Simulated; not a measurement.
**Fe3Si (Fm-3m): equation of state**

An exercise on one series of results from a longer session: the logs are not shown, and one member is left open.

Method: DFT LDA, scalar-relativistic, plane waves, PAW.

## The system as given

It takes space group Fm-3m (No. 225, cubic). The conventional cell has a = 5.460 Å, b = 5.460 Å, c = 5.460 Å, α = 90.00°, β = 90.00°, γ = 90.00°. Fe (site symmetry m-3m) is surrounded by 8 Fe at 2.36 Å and 6 Si at 2.73 Å. Fe (site symmetry -43m) is surrounded by 4 Fe at 2.36 Å and 4 Si at 2.36 Å. Around Si (site symmetry m-3m) lie 14 Fe at 2.36 to 2.73 Å.

As a file:

```
CELL_PARAMETERS angstrom
0.00000 2.72992 2.72992
2.72992 0.00000 2.72992
2.72992 2.72992 0.00000
ATOMIC_POSITIONS crystal
Fe 0.50000 0.50000 0.50000
Fe 0.25000 0.25000 0.25000
Fe 0.75000 0.75000 0.75000
Si 0.00000 0.00000 0.00000
```

This cell comes from an earlier session at LDA: 10.172 Å³/atom at -0.02 GPa, on a 12×12×12 mesh.

Volume factors to run: 0.980, 1.020, 0.960, 1.040.

Set-up of the first run:

input.yaml reads:

```yaml
crystal:
  lattice:
    - [0.0, 2.7115990639, 2.7115990639]
    - [2.7115990639, 0.0, 2.7115990639]
    - [2.7115990639, 2.7115990639, 0.0]
  atoms:
    - { symbol: Fe, position: [0.5, 0.5, 0.5], spin: 2.54 }
    - { symbol: Fe, position: [0.25, 0.25, 0.25], spin: 0.92 }
    - { symbol: Fe, position: [0.75, 0.75, 0.75], spin: 0.92 }
    - { symbol: Si, position: [0.0, 0.0, 0.0] }
basis:
  ecutwfc: 420
  ecutrho_ratio: 4
kpoints:
  mp_grid: { grid: [12, 12, 12] }
hamiltonian:
  xc: lda
scf:
  occupations: { method: gaussian, width: 0.05 }
output:
  forces: true
  stress: true
  eigenvalues: true
  populations: true
magnetization:
  spin_polarized: true
```

Launch:

```console
$ dft run input.yaml --threads 2 --pin off --max-ram 5120MiB --backend cpu --events-out ev --progress --plain --runs-dir out
```

Among the steps run: Scaling the volume by 0.980; Scaling the volume by 1.020; At 0.960 of the relaxed volume; At 1.040 of the relaxed volume.

One of the session's tables, all rows but one given; the rest of the session is left out.

| volume (Å³/atom) | energy (meV/atom) | pressure (GPa) | moment of atom 1 (μB) |
| --- | --- | --- | --- |
| 9.765 | 14.97 | 12.40 | 2.26 |
| 9.969 | ? | ? | ? |
| 10.172 | 0.00 | -0.02 | 2.31 |
| 10.376 | 3.25 | -4.93 | 2.35 |
| 10.579 | 11.87 | -8.55 | 2.39 |

Q: Estimate the row for volume (Å³/atom) = 9.969 from the others.

Worked estimate for «energy (meV/atom)». A straight line through the neighbours (9.765, 14.97) and (10.172, 0.00) gives 14.97 + (0.00 − 14.97) × (9.969 − 9.765) / (10.172 − 9.765) = 7.47; a parabola fitted to 3 rows on both sides gives 3.89.

The run gave: energy (meV/atom): 3.48; pressure (GPa): 5.79; moment of atom 1 (μB): 2.28. In «energy (meV/atom)» the line misses by +3.99 and the parabola by +0.41.

volume (Å³/atom), energy (meV/atom) and a bar:
```
     9.77       15.0 ##############################
     9.97        3.5 #######
    10.17        0.0 
    10.38        3.2 #######
    10.58       11.9 ########################
```

Limits of these values: Warnings in the runs' records: stability check not made.

Cost: 5 of the runs behind this (inputs of 4 atoms) needed 21 s to 1.8 min of wall time each (median 25 s), on 2 threads of Intel Xeon at 2.5 GHz (Skylake/Cascade Lake). The hosts were shared, and the program was a development build.
